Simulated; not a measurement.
# HgRu3: one candidate structure

Aim: relax HgRu3 from this start, Ni3Sn (D0_19) type (P6_3/mmc, No. 194), and see where it ends.

Computed with an electronic-structure code (DFT PBE, scalar-relativistic, plane waves, PAW, unless a step's input says otherwise).

### Step 1. The starting structure

Symmetry: P6_3/mmc, No. 194, hexagonal system. The conventional cell has a = 5.715 Å, b = 5.715 Å, c = 4.588 Å, α = 90.00°, β = 90.00°, γ = 120.00°. Hg (site symmetry -6m2) is surrounded by 12 Ru at 2.82 to 2.86 Å. Ru (site symmetry mm2) has 4 Hg at 2.82 to 2.86 Å and 8 Ru at 2.83 to 2.86 Å as nearest neighbours.

Structure file:

```cif
data_structure
_symmetry_space_group_name_H-M 'P 1'
_symmetry_Int_Tables_number 1
_cell_length_a 5.7155
_cell_length_b 5.7155
_cell_length_c 4.5876
_cell_angle_alpha 90.000
_cell_angle_beta 90.000
_cell_angle_gamma 120.000
_cell_volume 129.78
loop_
_atom_site_label
_atom_site_type_symbol
_atom_site_fract_x
_atom_site_fract_y
_atom_site_fract_z
_atom_site_occupancy
Hg1 Hg 0.33333 0.66667 0.25000 1
Hg2 Hg 0.66667 0.33333 0.75000 1
Ru1 Ru 0.83300 0.66600 0.25000 1
Ru2 Ru 0.16700 0.83300 0.75000 1
Ru3 Ru 0.33400 0.16700 0.25000 1
Ru4 Ru 0.16700 0.33400 0.75000 1
Ru5 Ru 0.83300 0.16700 0.25000 1
Ru6 Ru 0.66600 0.83300 0.75000 1
```

### Step 2. Probe: one point at the start

input.yaml

```yaml
crystal:
  lattice:
    - [5.7154945897, 0.0, 0.0]
    - [-2.8577472949, 4.9497635099, 0.0]
    - [0.0, 0.0, 4.5875662651]
  atoms:
    - { symbol: Hg, position: [0.3333333333, 0.6666666667, 0.25] }
    - { symbol: Hg, position: [0.6666666667, 0.3333333333, 0.75] }
    - { symbol: Ru, position: [0.833, 0.666, 0.25] }
    - { symbol: Ru, position: [0.167, 0.833, 0.75] }
    - { symbol: Ru, position: [0.334, 0.167, 0.25] }
    - { symbol: Ru, position: [0.167, 0.334, 0.75] }
    - { symbol: Ru, position: [0.833, 0.167, 0.25] }
    - { symbol: Ru, position: [0.666, 0.833, 0.75] }
basis:
  ecutwfc: 420
kpoints:
  mp_grid: { grid: [6, 6, 4] }
hamiltonian:
  xc: pbe
scf:
  occupations: { method: gaussian, width: 0.1 }
  lower_state_search: "off"
output:
  forces: true
  stress: true
  eigenvalues: true
```

Launch:

```bash
> dft run input.yaml --threads 1 --pin off --max-ram 2560MiB --backend cpu --events-out ev --progress --plain --runs-dir out
```

The log of the run (excerpt; [...] marks lines left out):

```text
[...]
SCF converged after 6 iterations
Free energy (F): -62893.822320 eV
[...]
E sigma→0 (E₀):  -62893.773988 eV
Entropy (-TS):   -0.096665 eV (-12.083 meV/atom)
Fermi energy:    20.012868 eV
[...]
--- Forces (eV/Å), atoms counted from 1 ---
  atom   1  Hg    -0.00000000    -0.00000000     0.00000000
  atom   2  Hg     0.00000000     0.00000000     0.00000000
  atom   3  Ru    -0.00000000     0.21391330     0.00000000
  atom   4  Ru    -0.18525435     0.10695665     0.00000000
  atom   5  Ru    -0.18525435    -0.10695665     0.00000000
  atom   6  Ru     0.00000000    -0.21391330     0.00000000
  atom   7  Ru     0.18525435    -0.10695665     0.00000000
  atom   8  Ru     0.18525435     0.10695665     0.00000000
[...]
--- Stress (GPa, compression-positive) ---
      -10.044495      -0.000000       0.000000
       -0.000000     -10.044495       0.000000
        0.000000       0.000000     -11.603593
  P = ⅓ Tr σ = -10.5642 GPa (-105.642 kbar)
--- Band table (eV; the first three rows and the last of 21) ---
[...]
```

It took 7.7 s on 1 thread of Intel Xeon at 2.60GHz (Ice Lake), shared host; peak memory 0.54 GiB.

From the probe: pressure -10.6 GPa, largest force 0.21 eV/Å, gap on this mesh none (metal). Stress or forces are large, so a loose relaxation on a coarse mesh comes first.

(Part 1 of 3 ends here.)
